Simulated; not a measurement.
Write a Python script for the program, Python API that makes a test of scalar relativity of BGe (charge -1). Use (for the species named): PBE0, cc-pVTZ basis, multiplicity 3.

```
atom   x (Å)   y (Å)   z (Å)
  Ge  0.0000  0.0000  0.0000
   B  0.0000  0.0000  2.0750
```

The script, `bge.py`:
```python
"""BGe(-) with and without the spin-free two-component Hamiltonian."""

import warnings

import dft as az
from ase import Atoms
import numpy as np


def main() -> None:
    warnings.simplefilter("ignore", az.DeckWarning)

    atoms = Atoms(["Ge", "B"], positions=[
        [0.0, 0.0, 0.0],
        [0.0, 0.0, 2.075],
    ])
    molecule = az.Crystal.molecule_from_ase(atoms)

    calculation = (
        molecule.calculation()
        .functional("pbe0")
        .charge(-1)
        .spin("collinear", total=2)  # spin-polarised run
        .forces()  # minus the gradient of the free energy
    )
    # a set contracted for a scalar-relativistic Hamiltonian goes with the relativistic run
    sets = {"none": "cc-pVTZ", "scalar": "cc-pVTZ-DK"}
    found = {kind: calculation.basis(gaussian=basis).pseudopotentials(relativity=kind).run(threads=1, pin="off").report for kind, basis in sets.items()}
    for kind, each in found.items():
        dipole = 4.803205 * np.linalg.norm(each["charge_distribution"]["dipole_moment_e_ang"])
        print(f"{kind:7s} E = {each['free_energy_ev']:.4f} eV  dipole {dipole:.3f} D  largest force component {np.abs(each['forces_ev_ang']).max():.4f} eV/A")
    print(f"relativity lowers the total energy by {found['none']['free_energy_ev'] - found['scalar']['free_energy_ev']:.3f} eV")


if __name__ == "__main__":
    main()
```

```console
$ python bge.py
none    E = -57184.0826 eV  dipole 3.288 D  largest force component 1.9451 eV/A
scalar  E = -57776.8562 eV  dipole 3.394 D  largest force component 1.9711 eV/A
relativity lowers the total energy by 592.774 eV
```

Caveats:
- The settings weren't tested for convergence.
- The geometry is a force-field or estimated start, not a minimum of this method. The basis set changes with the Hamiltonian (a set recontracted for scalar relativity), and most of the change in the total lies in the cores.
- The run takes the species as open-shell (spin multiplicity 3), which needn't be its ground state.
- An ion's dipole depends on the origin; the program takes it about the centre of nuclear charge.
- The spin state was assumed, and another may lie lower.
- Anions want diffuse functions, which this basis lacks.
- Timing: 13 s on 1 thread of Arm Neoverse V1 (shared host), peak memory 0.19 GiB.
